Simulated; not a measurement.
# MgCd5: a trial structure relaxed, part 2 of 3

Aim: relax MgCd5 from this start, CaCu5 type (P6/mmm, No. 191), and see where it ends.

DFT PBE, scalar-relativistic, plane waves, PAW.

## (4) The relaxation

The input, input.yaml:

```yaml
crystal:
  lattice:
    - [5.8358483455, 0.0, 0.0]
    - [-2.9179241728, 5.0539929198, 0.0]
    - [0.0, 0.0, 4.9414586182]
  atoms:
    - { symbol: Mg, position: [0.0, 0.0, 0.0] }
    - { symbol: Cd, position: [0.3333333333, 0.6666666667, 0.0] }
    - { symbol: Cd, position: [0.6666666667, 0.3333333333, 0.0] }
    - { symbol: Cd, position: [0.5, 0.0, 0.5] }
    - { symbol: Cd, position: [0.5, 0.5, 0.5] }
    - { symbol: Cd, position: [0.0, 0.5, 0.5] }
basis:
  ecutwfc: 420
kpoints:
  mp_grid: { grid: [6, 6, 8] }
hamiltonian:
  xc: pbe
scf:
  occupations: { method: gaussian, width: 0.1 }
output:
  forces: true
  stress: true
  eigenvalues: true
relax:
  adjacent_minimum: "off"
  f_tol: 0.01
  max_steps: 80
  cell: { stress_tol: 0.05 }
```

Launch:

```sh
> dft run input.yaml --threads 1 --pin off --max-ram 2560MiB --backend cpu --events-out ev --progress --plain --runs-dir out
```

Standard output:

```text
Warning: RAYON_NUM_THREADS=1 ignored (pool sized by the plan → 1); use --threads N
[... 9 set-up lines as earlier in the session ...]
Crystal: 6 atoms, lattice volume = 145.745 Å³
Basis set: ecut = 420 eV, 2861 PW (Γ), exchange–correlation on 80×80×72 points (8 copies of the dense FFT grid, shifted against one another)
Bands: 66, of which v1, the nominal top of the filled ones, is band 55 counted from 1 (54 counted from 0)
[... 1 set-up line as earlier in the session ...]
Space group: P6/mmm (ITA 191), of the structure as read, at distance tolerance 5.3e-5 Å
k-points: 35 of 288
[... 8 set-up lines as earlier in the session ...]
SCF iter   1: F=—  HF=-43195.493364 eV  |F-HF|=—  |Δ(HF+E_count)|=         —  Δρ=9.07e-4  dr2=9.78e-4  ethr=1.77e-3  ⟨swp⟩=7.3  Hψ=8215  notcnv=0  defer=11
preconditioner: auto → LDOS  [metal: Δε(μ)=0.072 eV  Ē_g=11.858 eV  σ=0.100 eV  W_gap=0.37  n_scr=46 (ndim 8)  ℏωp=24.2 eV  f_vac=0.023  D(μ)=2.99/eV (n_scr^D=20)  β→1.0]
SCF iter   2: F=—  HF=-43195.494596 eV  |F-HF|=—  |Δ(HF+E_count)|=   1.23e-3  Δρ=6.35e-4  dr2=4.49e-4  ethr=8.89e-7  ⟨swp⟩=2.1  Hψ=4594  notcnv=0  defer=15
SCF iter   3: F=—  HF=-43195.494503 eV  |F-HF|=—  |Δ(HF+E_count)|=   9.34e-5  Δρ=3.00e-4  dr2=8.78e-5  ethr=4.09e-7  ⟨swp⟩=2.0  Hψ=4098  notcnv=0  defer=15
SCF iter   4: F=—  HF=-43195.494500 eV  |F-HF|=—  |Δ(HF+E_count)|=   3.02e-6  Δρ=8.96e-5  dr2=9.21e-6  ethr=7.98e-8  ⟨swp⟩=2.0  Hψ=3093  notcnv=0  defer=15
SCF iter   5: F=—  HF=-43195.494498 eV  |F-HF|=—  |Δ(HF+E_count)|=   1.82e-6  Δρ=2.28e-5  dr2=6.62e-7  ethr=8.37e-9  ⟨swp⟩=2.0  Hψ=3490  notcnv=0  defer=15
SCF iter   6: F=-43195.494498 eV  HF=-43195.494498 eV  |F-HF|=2.01e-8  |Δ(HF+E_count)|=   1.60e-7  Δρ=4.71e-6  dr2=3.18e-8  ethr=9.09e-11  ⟨swp⟩=7.1  Hψ=10089  notcnv=0
SCF 1 converged in 6 iterations: F = -43195.494498 eV  dr2 = 3.18e-8
relax step   1: F+E_penalty+E_count = -43195.49449766 eV  Δ(F+E_penalty+E_count) = +0.000e0 eV  max|allowed force component| = 5.551e-17 eV/Å  Δτ_max = 0.0000 Å  P = +0.464 GPa  Ω = 145.745 Å³  (6 SCF iters, dr2 threshold 1.00e-7 eV, accepted)
Crystal: 6 atoms, lattice volume = 147.267 Å³
Basis set: ecut = 420 eV, 2885 PW (Γ), exchange–correlation on 80×80×72 points (8 copies of the dense FFT grid, shifted against one another)
[... 2 set-up lines as earlier in the session ...]
iter 1 solved again at ethr=8.35e-7 eV; its pass at ethr=3.10e-3 eV (dr2=9.19e-4 eV) is discarded
SCF iter   1: F=—  HF=-43195.507140 eV  |F-HF|=—  |Δ(HF+E_count)|=         —  Δρ=7.35e-4  dr2=8.68e-4  ethr=8.35e-7  ⟨swp⟩=2.1  Hψ=10702  notcnv=0
preconditioner: auto → LDOS  [metal: Δε(μ)=0.071 eV  Ē_g=11.813 eV  σ=0.100 eV  W_gap=0.37  n_scr=46 (ndim 8)  ℏωp=24.1 eV  f_vac=0.024  D(μ)=2.01/eV (n_scr^D=8)  β→1.0]
SCF iter   2: F=—  HF=-43195.507177 eV  |F-HF|=—  |Δ(HF+E_count)|=   3.73e-5  Δρ=7.94e-4  dr2=6.58e-4  ethr=7.89e-7  ⟨swp⟩=2.0  Hψ=4132  notcnv=0
SCF iter   3: F=—  HF=-43195.506969 eV  |F-HF|=—  |Δ(HF+E_count)|=   2.08e-4  Δρ=1.74e-4  dr2=3.68e-5  ethr=5.99e-7  ⟨swp⟩=2.0  Hψ=3887  notcnv=0
SCF iter   4: F=—  HF=-43195.507001 eV  |F-HF|=—  |Δ(HF+E_count)|=   3.17e-5  Δρ=2.34e-5  dr2=6.60e-7  ethr=3.34e-8  ⟨swp⟩=2.0  Hψ=3223  notcnv=0
SCF iter   5: F=-43195.507001 eV  HF=-43195.507001 eV  |F-HF|=9.13e-8  |Δ(HF+E_count)|=   2.98e-7  Δρ=1.02e-5  dr2=1.10e-7  ethr=5.45e-10  ⟨swp⟩=6.1  Hψ=8939  notcnv=0
SCF 2 converged in 5 iterations: F = -43195.507001 eV  dr2 = 1.10e-7
relax step   2: F+E_penalty+E_count = -43195.50700097 eV  Δ(F+E_penalty+E_count) = -1.250e-2 eV  max|allowed force component| = 1.118e-17 eV/Å  Δτ_max = 0.0000 Å  P = +0.027 GPa  Ω = 147.267 Å³  energy of the carried Pulay correction = -4.638e-4 eV  (5 SCF iters, dr2 threshold 6.00e-7 eV, accepted)
Crystal: 6 atoms, lattice volume = 147.946 Å³
Basis set: ecut = 420 eV, 2873 PW (Γ), exchange–correlation on 80×80×72 points (8 copies of the dense FFT grid, shifted against one another)
iter 1 solved again at ethr=2.57e-6 eV; its pass at ethr=3.10e-3 eV (dr2=2.82e-3 eV) is discarded
SCF iter   1: F=—  HF=-43195.512318 eV  |F-HF|=—  |Δ(HF+E_count)|=         —  Δρ=1.34e-3  dr2=3.00e-3  ethr=2.57e-6  ⟨swp⟩=2.1  Hψ=11861  notcnv=0
preconditioner: auto → LDOS  [metal: Δε(μ)=0.040 eV  Ē_g=11.778 eV  σ=0.100 eV  W_gap=0.21  n_scr=46 (ndim 8)  ℏωp=24.0 eV  f_vac=0.027  D(μ)=2.23/eV (n_scr^D=8)  β→1.0]
SCF iter   2: F=—  HF=-43195.512376 eV  |F-HF|=—  |Δ(HF+E_count)|=   5.83e-5  Δρ=6.36e-4  dr2=4.16e-4  ethr=2.57e-6  ⟨swp⟩=2.0  Hψ=3455  notcnv=0
SCF iter   3: F=—  HF=-43195.512467 eV  |F-HF|=—  |Δ(HF+E_count)|=   9.07e-5  Δρ=6.19e-4  dr2=3.95e-4  ethr=3.78e-7  ⟨swp⟩=2.0  Hψ=4134  notcnv=0
SCF iter   4: F=—  HF=-43195.512325 eV  |F-HF|=—  |Δ(HF+E_count)|=   1.42e-4  Δρ=4.06e-5  dr2=1.42e-6  ethr=3.59e-7  ⟨swp⟩=2.0  Hψ=4072  notcnv=0
SCF iter   5: F=-43195.512326 eV  HF=-43195.512327 eV  |F-HF|=2.34e-7  |Δ(HF+E_count)|=   2.05e-6  Δρ=1.57e-5  dr2=2.72e-7  ethr=5.45e-10  ⟨swp⟩=6.6  Hψ=9485  notcnv=0
SCF 3 converged in 5 iterations: F = -43195.512326 eV  dr2 = 2.72e-7
relax step   3: F+E_penalty+E_count = -43195.51232635 eV  Δ(F+E_penalty+E_count) = -5.325e-3 eV  max|allowed force component| = 4.086e-17 eV/Å  Δτ_max = 0.0000 Å  P = -0.099 GPa  Ω = 147.946 Å³  energy of the carried Pulay correction = -6.470e-4 eV  (5 SCF iters, dr2 threshold 6.00e-7 eV, accepted)
Crystal: 6 atoms, lattice volume = 147.575 Å³
Basis set: ecut = 420 eV, 2897 PW (Γ), exchange–correlation on 80×80×72 points (8 copies of the dense FFT grid, shifted against one another)
iter 1 solved again at ethr=3.18e-7 eV; its pass at ethr=3.10e-3 eV (dr2=3.50e-4 eV) is discarded
SCF iter   1: F=—  HF=-43195.513412 eV  |F-HF|=—  |Δ(HF+E_count)|=         —  Δρ=4.21e-4  dr2=3.29e-4  ethr=3.18e-7  ⟨swp⟩=2.7  Hψ=11421  notcnv=0
preconditioner: auto → LDOS  [metal: Δε(μ)=0.028 eV  Ē_g=11.784 eV  σ=0.100 eV  W_gap=0.15  n_scr=46 (ndim 8)  ℏωp=24.1 eV  f_vac=0.025  D(μ)=2.53/eV (n_scr^D=20)  β→1.0]
SCF iter   2: F=—  HF=-43195.513421 eV  |F-HF|=—  |Δ(HF+E_count)|=   9.37e-6  Δρ=2.13e-4  dr2=4.93e-5  ethr=2.99e-7  ⟨swp⟩=2.0  Hψ=3355  notcnv=0
SCF iter   3: F=—  HF=-43195.513431 eV  |F-HF|=—  |Δ(HF+E_count)|=   9.79e-6  Δρ=2.12e-4  dr2=4.61e-5  ethr=4.48e-8  ⟨swp⟩=2.0  Hψ=4134  notcnv=0
SCF iter   4: F=-43195.513414 eV  HF=-43195.513414 eV  |F-HF|=9.87e-8  |Δ(HF+E_count)|=   1.64e-5  Δρ=1.33e-5  dr2=1.97e-7  ethr=4.00e-10  ⟨swp⟩=5.2  Hψ=11464  notcnv=0
SCF 4 converged in 4 iterations: F = -43195.513414 eV  dr2 = 1.97e-7
relax step   4: F+E_penalty+E_count = -43195.51341445 eV  Δ(F+E_penalty+E_count) = -1.088e-3 eV  max|allowed force component| = 3.238e-17 eV/Å  Δτ_max = 0.0000 Å  P = -0.041 GPa  Ω = 147.575 Å³  energy of the carried Pulay correction = -5.415e-4 eV  (4 SCF iters, dr2 threshold 4.40e-7 eV, accepted)
Crystal: 6 atoms, lattice volume = 147.487 Å³
iter 1 solved again at ethr=8.97e-8 eV; its pass at ethr=3.10e-3 eV (dr2=9.87e-5 eV) is discarded
SCF iter   1: F=—  HF=-43195.513909 eV  |F-HF|=—  |Δ(HF+E_count)|=         —  Δρ=1.27e-4  dr2=3.18e-5  ethr=8.97e-8  ⟨swp⟩=2.5  Hψ=9349  notcnv=0
preconditioner: auto → LDOS  [metal: Δε(μ)=0.065 eV  Ē_g=11.792 eV  σ=0.100 eV  W_gap=0.33  n_scr=46 (ndim 8)  ℏωp=24.1 eV  f_vac=0.026  D(μ)=2.42/eV (n_scr^D=8)  β→1.0]
SCF iter   2: F=—  HF=-43195.513945 eV  |F-HF|=—  |Δ(HF+E_count)|=   3.61e-5  Δρ=3.88e-5  dr2=1.56e-6  ethr=2.89e-8  ⟨swp⟩=2.0  Hψ=3342  notcnv=0
SCF iter   3: F=—  HF=-43195.513913 eV  |F-HF|=—  |Δ(HF+E_count)|=   3.28e-5  Δρ=4.13e-5  dr2=1.78e-6  ethr=1.42e-9  ⟨swp⟩=2.0  Hψ=4238  notcnv=0
SCF iter   4: F=-43195.513912 eV  HF=-43195.513912 eV  |F-HF|=1.20e-8  |Δ(HF+E_count)|=   5.93e-7  Δρ=4.16e-6  dr2=1.84e-8  ethr=2.67e-11  ⟨swp⟩=3.6  Hψ=10579  notcnv=0
SCF 5 converged in 4 iterations: F = -43195.513912 eV  dr2 = 1.84e-8
relax step   5: F+E_penalty+E_count = -43195.51391204 eV  Δ(F+E_penalty+E_count) = -4.976e-4 eV  max|allowed force component| = 2.313e-17 eV/Å  Δτ_max = 0.0000 Å  P = -0.005 GPa  Ω = 147.487 Å³  energy of the carried Pulay correction = -5.124e-4 eV  (4 SCF iters, dr2 threshold 2.93e-8 eV, accepted)
Crystal: 6 atoms, lattice volume = 147.495 Å³
iter 1 solved again at ethr=3.89e-8 eV; its pass at ethr=3.10e-3 eV (dr2=4.28e-5 eV) is discarded
SCF iter   1: F=—  HF=-43195.513956 eV  |F-HF|=—  |Δ(HF+E_count)|=         —  Δρ=8.03e-5  dr2=1.35e-5  ethr=3.89e-8  ⟨swp⟩=2.8  Hψ=9384  notcnv=0
preconditioner: auto → LDOS  [metal: Δε(μ)=0.039 eV  Ē_g=11.788 eV  σ=0.100 eV  W_gap=0.21  n_scr=46 (ndim 8)  ℏωp=24.1 eV  f_vac=0.026  D(μ)=2.35/eV (n_scr^D=8)  β→1.0]
SCF iter   2: F=—  HF=-43195.513950 eV  |F-HF|=—  |Δ(HF+E_count)|=   6.09e-6  Δρ=2.65e-5  dr2=7.34e-7  ethr=1.22e-8  ⟨swp⟩=2.0  Hψ=3214  notcnv=0
SCF iter   3: F=—  HF=-43195.513958 eV  |F-HF|=—  |Δ(HF+E_count)|=   8.46e-6  Δρ=2.90e-5  dr2=8.58e-7  ethr=6.68e-10  ⟨swp⟩=2.0  Hψ=4134  notcnv=0
SCF iter   4: F=—  HF=-43195.513958 eV  |F-HF|=—  |Δ(HF+E_count)|=   3.04e-7  Δρ=2.53e-6  dr2=7.32e-9  ethr=6.68e-10  ⟨swp⟩=2.0  Hψ=4111  notcnv=0
SCF iter   5: F=—  HF=-43195.513958 eV  |F-HF|=—  |Δ(HF+E_count)|=   1.09e-9  Δρ=6.77e-7  dr2=4.77e-10  ethr=6.66e-12  ⟨swp⟩=2.0  Hψ=4020  notcnv=0
SCF iter   6: F=—  HF=-43195.513958 eV  |F-HF|=—  |Δ(HF+E_count)|=  1.31e-10  Δρ=3.38e-7  dr2=1.19e-10  ethr=1.00e-12  ⟨swp⟩=4.3  Hψ=8035  notcnv=0
SCF iter   7: F=-43195.513958 eV  HF=-43195.513958 eV  |F-HF|=7.28e-12  |Δ(HF+E_count)|=  1.46e-11  Δρ=7.87e-8  dr2=6.58e-12  ethr=1.00e-12  ⟨swp⟩=4.0  Hψ=7079  notcnv=0
SCF 6 converged in 7 iterations: F = -43195.513958 eV  dr2 = 6.58e-12
relax step   6: F+E_penalty+E_count = -43195.51395790 eV  Δ(F+E_penalty+E_count) = -4.587e-5 eV  max|allowed force component| = 1.542e-17 eV/Å  Δτ_max = 0.0000 Å  P = +0.001 GPa  Ω = 147.495 Å³  energy of the carried Pulay correction = -5.132e-4 eV  (7 SCF iters, accepted)
[... 1 set-up line as earlier in the session ...]
iter 1 solved again at ethr=2.34e-8 eV; its pass at ethr=3.10e-3 eV (dr2=2.57e-5 eV) is discarded
SCF iter   1: F=—  HF=-43195.514243 eV  |F-HF|=—  |Δ(HF+E_count)|=         —  Δρ=8.16e-5  dr2=1.55e-6  ethr=2.34e-8  ⟨swp⟩=3.4  Hψ=13946  notcnv=0
SCF iter   2: F=—  HF=-43195.514259 eV  |F-HF|=—  |Δ(HF+E_count)|=   1.58e-5  Δρ=1.19e-5  dr2=1.02e-7  ethr=1.41e-9  ⟨swp⟩=2.0  Hψ=4179  notcnv=0
SCF iter   3: F=—  HF=-43195.514259 eV  |F-HF|=—  |Δ(HF+E_count)|=   2.07e-8  Δρ=7.82e-6  dr2=6.32e-8  ethr=9.27e-11  ⟨swp⟩=2.0  Hψ=4237  notcnv=0
SCF iter   4: F=—  HF=-43195.514259 eV  |F-HF|=—  |Δ(HF+E_count)|=   2.15e-8  Δρ=1.35e-6  dr2=1.87e-9  ethr=5.74e-11  ⟨swp⟩=2.0  Hψ=3189  notcnv=0
SCF iter   5: F=—  HF=-43195.514259 eV  |F-HF|=—  |Δ(HF+E_count)|=  2.69e-10  Δρ=2.44e-7  dr2=6.22e-11  ethr=1.70e-12  ⟨swp⟩=2.1  Hψ=3352  notcnv=0
SCF iter   6: F=-43195.514259 eV  HF=-43195.514259 eV  |F-HF|=2.91e-11  |Δ(HF+E_count)|=  7.28e-12  Δρ=1.08e-7  dr2=1.18e-11  ethr=1.00e-12  ⟨swp⟩=4.6  Hψ=7760  notcnv=0
SCF 7 converged in 6 iterations: F = -43195.514259 eV  dr2 = 1.18e-11
relax step   7: F+E_penalty+E_count = -43195.51425876 eV  Δ(F+E_penalty+E_count) = -3.009e-4 eV  max|allowed force component| = 4.240e-18 eV/Å  Δτ_max = 0.0000 Å  P = -0.003 GPa  Ω = 147.495 Å³  stress off target by 3.57e-2 GPa  SCF on the basis re-selected at this cell (its energy is not comparable with the rows above)  (6 SCF iters)
basis re-selected at this cell: Δ(F+E_penalty+E_count) = -3.009e-4 eV, ΔP = -0.004 GPa vs the last step (what re-selecting the basis moved, of the pressure what is left beyond the Pulay correction that the steps carried, after the strain that the cell walked since its last selection, with what the two solves' SCF thresholds leave and, on support functions, any second-order correction that the steps lacked; it is no measure of the basis error at this ecutwfc). This SCF's stress stands 3.57e-2 GPa from its target on what of the cell is left free (relax.cell.stress_tol is 5.00e-2 GPa) and its largest allowed force component is 4.24e-18 eV/Å (relax.f_tol is 1.00e-2 eV/Å): within both
SCF converged after 6 iterations
Free energy (F): -43195.514259 eV
Harris-Foulkes:  -43195.514259 eV  (|F-HF|=2.91e-11)
Internal energy: -43195.502506 eV  (E = F + TS)
E sigma→0 (E₀):  -43195.508383 eV
Entropy (-TS):   -0.011752 eV (-1.959 meV/atom)
Fermi energy:    11.312947 eV
--- Per-component energies (eV) ---
  E_band       = -2616.546328
  E_kinetic    = 2597.037516
  E_local      = -19227.452895  (includes V_loc(G=0)·N_el)
  E_nonlocal   = 255.319834
  E_hartree    = 8812.510498
  E_xc         = -913.176872
  E_vxc        = -1146.370244  (∫ρ·V_xc dr)
  E_paw        = -20702.726249  (= ΣΔE_a)
  E_vpaw       = -2720.101630  (= ΣTr[D̂ρ^β])
  E_aug_tail   = 0.000067  (compensation charges beyond the density's cutoff)
  E_ewald      = -14017.014404
  E_smearing   = -0.011752  (= −TS)
  E_closure    = 0.000000  (closes the sum)
  Σ components = -43195.514259   (vs F -43195.514259, Δ=0.00e0)
--- Forces (eV/Å), atoms counted from 1 ---
  atom   1  Mg     0.00000000     0.00000000     0.00000000
  atom   2  Cd     0.00000000     0.00000000     0.00000000
  atom   3  Cd    -0.00000000     0.00000000     0.00000000
  atom   4  Cd    -0.00000000     0.00000000     0.00000000
  atom   5  Cd     0.00000000     0.00000000     0.00000000
  atom   6  Cd     0.00000000    -0.00000000     0.00000000
  max |Σ_I F_I| component: 2.31e-18 eV/Å
--- Stress (GPa, compression-positive) ---
        0.012816       0.000000       0.000000
        0.000000       0.012816       0.000000
        0.000000       0.000000      -0.035653
  P = ⅓ Tr σ = -0.0033 GPa (-0.033 kbar)
--- Band table (eV; the first three rows and the last of 35) ---
  k-point 0: bands = ["-91.8199", "-91.8144", "-91.8144", "-91.6855", "-91.6851", "-65.7613", "-52.9351", "-52.8854", "-52.8854", "-52.8610", "-52.8505", "-52.8505", "-52.8457", "-52.8457", "-52.8355", "-52.7447", "-52.7420", "-52.7312", "-52.7312", "-52.7253", "-52.7253", "-32.5338", "-32.5069", "-32.5069", "0.9348", "1.5371", "1.5371", "1.6254", "1.8314", "1.8314", "1.8955", "2.1950", "2.1950", "2.3008", "2.3008", "2.3976", "2.4143", "2.4874", "2.4874", "2.5248", "2.5248", "2.6375", "2.6661", "2.6661", "2.8455", "2.8455", "3.0051", "3.0051", "3.2598", "3.2879", "8.7245", "9.3380", "10.1591", "10.2296", "10.2296", "10.7874", "10.7874", "12.0055", "14.8413", "15.7815", "15.7815", "16.1071", "16.1736", "16.1736", "16.3065", "16.3065"]
  k-point 1: bands = ["-91.8199", "-91.8144", "-91.8144", "-91.6855", "-91.6851", "-65.7613", "-52.9353", "-52.8854", "-52.8854", "-52.8605", "-52.8506", "-52.8506", "-52.8457", "-52.8457", "-52.8355", "-52.7445", "-52.7425", "-52.7311", "-52.7311", "-52.7254", "-52.7254", "-32.5338", "-32.5069", "-32.5069", "0.9558", "1.5383", "1.5383", "1.5400", "1.8575", "1.8575", "1.9149", "2.1001", "2.1001", "2.3548", "2.3548", "2.3789", "2.4253", "2.4253", "2.5184", "2.5910", "2.5910", "2.6371", "2.6826", "2.6826", "2.8803", "2.8803", "2.9649", "2.9649", "3.2598", "3.3698", "8.1787", "8.7947", "10.3069", "10.3069", "10.8914", "10.8914", "11.3821", "12.1724", "14.0130", "14.8520", "14.8520", "15.2226", "15.2226", "15.6872", "17.3145", "17.7738"]
  k-point 2: bands = ["-91.8199", "-91.8144", "-91.8144", "-91.6856", "-91.6851", "-65.7613", "-52.9357", "-52.8854", "-52.8854", "-52.8592", "-52.8509", "-52.8509", "-52.8457", "-52.8457", "-52.8355", "-52.7441", "-52.7438", "-52.7308", "-52.7308", "-52.7254", "-52.7254", "-32.5338", "-32.5069", "-32.5069", "1.0073", "1.3861", "1.5392", "1.5392", "1.9253", "1.9253", "1.9627", "1.9818", "1.9818", "2.3294", "2.3754", "2.3754", "2.3842", "2.3842", "2.6362", "2.6501", "2.6501", "2.7040", "2.7040", "2.7178", "2.8635", "2.8635", "2.9747", "2.9747", "3.2598", "3.6298", "6.8639", "8.9973", "10.5393", "10.5393", "11.1934", "11.1934", "12.0462", "12.8898", "13.5032", "13.6494", "13.6494", "14.2656", "14.2656", "14.9512", "18.8066", "19.3887"]
  k-point 34: bands = ["-91.8172", "-91.8172", "-91.8144", "-91.6853", "-91.6853", "-65.7613", "-52.9047", "-52.9047", "-52.8694", "-52.8616", "-52.8544", "-52.8544", "-52.8514", "-52.8469", "-52.8469", "-52.7444", "-52.7444", "-52.7308", "-52.7280", "-52.7280", "-52.7251", "-32.5338", "-32.5069", "-32.5069", "1.6579", "1.6579", "1.7149", "1.8203", "1.8203", "1.8588", "1.9809", "2.0181", "2.0181", "2.2699", "2.2699", "2.2740", "2.2740", "2.4019", "2.5219", "2.5693", "2.5693", "2.5888", "2.6790", "2.7593", "2.7817", "2.7817", "2.8356", "2.8356", "2.8874", "6.3130", "6.3130", "7.0190", "7.0190", "8.4305", "8.7535", "14.1196", "14.1612", "14.1612", "14.2542", "14.2542", "14.5685", "18.6142", "18.6142", "19.2488", "19.3026", "19.3026"]
--- Relaxed structure (6 steps of the walk, 6 accepted, 1 SCFs on fresh bases) ---
  F+E_penalty+E_count = -43195.51425876 eV   max|allowed force component| = 4.240e-18 eV/Å   (the final SCF, on the basis selected at the relaxed cell)
  cell:  # Å, volume = 147.4955 Å³
    - [5.745097638116359, 2.8418523300183073e-11, 0.0]
    - [-2.872548819082791, 4.975400501816536, 0.0]
    - [0.0, 0.0, 5.160041454954823]
  atoms:
    - { symbol: Mg, position: [1.1548603415120231e-34, 1.0072578815217968e-35, 0.0] }
    - { symbol: Cd, position: [0.33333333333333337, 0.6666666666666667, 0.0] }
    - { symbol: Cd, position: [0.6666666666666667, 0.3333333333333333, 0.0] }
    - { symbol: Cd, position: [0.5, 4.0389678347315804e-28, 0.5] }
    - { symbol: Cd, position: [0.5, 0.5, 0.5] }
    - { symbol: Cd, position: [0.0, 0.5, 0.5] }
```

Run time: 63 s. Hardware: 1 thread of Intel Xeon 6975P-C (Granite Rapids), shared host; peak memory 0.57 GiB.

The steps of the relaxation:

```
step  energy from step 1 (eV/cell)  largest force component (eV/Å)  pressure (GPa)  volume (Å³)
   1                        0.0000                          0.0000            0.46       145.75
   2                       -0.0125                          0.0000            0.03       147.27
   3                       -0.0178                          0.0000           -0.10       147.95
   4                       -0.0189                          0.0000           -0.04       147.57
   5                       -0.0194                          0.0000            0.00       147.49
   6                       -0.0195                          0.0000            0.00       147.50
   7                       -0.0198                          0.0000            0.00       147.50
```

Step 1 is the start. Step 7 repeats the geometry before it on a plane-wave basis chosen anew for that cell, so its energy need not be comparable with the rows above.

|  | before | after | change |
| --- | --- | --- | --- |
| a (Å) | 5.836 | 5.745 | -1.6 % |
| b (Å) | 5.836 | 5.745 | -1.6 % |
| c (Å) | 4.941 | 5.160 | +4.4 % |
| volume (Å³/atom) | 24.29 | 24.58 | +1.2 % |
| shortest distance (Å) | 2.918 | 2.873 | -1.6 % |
| space group (0.01 Å) | P6/mmm | P6/mmm | same |

Forces and stress were held to the start's 24 operations: a distortion of lower symmetry was not tested.

## (5) Changing settings: chi_scale 0.3

input.yaml, as its differences from that of step 4:

```diff
@@ -2,5 +2,5 @@
   lattice:
-    - [5.8358483455, 0.0, 0.0]
-    - [-2.9179241728, 5.0539929198, 0.0]
-    - [0.0, 0.0, 4.9414586182]
+    - [5.7450976381, 0.0, 0.0]
+    - [-2.8725488191, 4.9754005018, 0.0]
+    - [0.0, 0.0, 5.160041455]
   atoms:
@@ -20,10 +20,6 @@
   occupations: { method: gaussian, width: 0.1 }
+  initial_density: { chi_scale: 0.3 }
 output:
   forces: true
+  eigenvalues: true
   stress: true
-  eigenvalues: true
-relax:
-  adjacent_minimum: "off"
-  f_tol: 0.01
-  max_steps: 80
-  cell: { stress_tol: 0.05 }
```

Launch:

```sh
> dft run input.yaml --threads 1 --pin off --max-ram 2560MiB --backend cpu --events-out ev --progress --plain --runs-dir out
```

Standard output, shortened:

```text
Warning: RAYON_NUM_THREADS=1 ignored (pool sized by the plan → 1); use --threads N
[...]
[... 4 set-up lines as earlier in the session ...]
[...]
Crystal: 6 atoms, lattice volume = 147.495 Å³
[...]
  atom   3  Cd    -0.00000000    -0.00000000    -0.00000000
  atom   4  Cd     0.00000000     0.00000000     0.00000000
  atom   5  Cd     0.00000000    -0.00000000     0.00000000
  atom   6  Cd     0.00000000    -0.00000000     0.00000000
[...]
--- Stress (GPa, compression-positive) ---
        0.012864       0.000000      -0.000000
       -0.000000       0.012864      -0.000000
       -0.000000      -0.000000      -0.035696
  P = ⅓ Tr σ = -0.0033 GPa (-0.033 kbar)
--- Band table (eV; the first three rows and the last of 35) ---
[...]
```

It took 9.4 s on 1 thread of Intel Xeon 6975P-C (Granite Rapids), shared host; peak memory 0.53 GiB.

```tsv
run	ending	energy change	pressure (GPa)	gap (eV)	force (eV/Å)	cycles	time
step 4	converged	0	0.0	0.00	0.00	-	63 s
variant	converged	0.0 meV/atom	0.0	0.00	0.00	8	9.4 s
```

Same state: the changed start leaves the energy within 0.5 meV/atom.

[end of part 2 of 3]
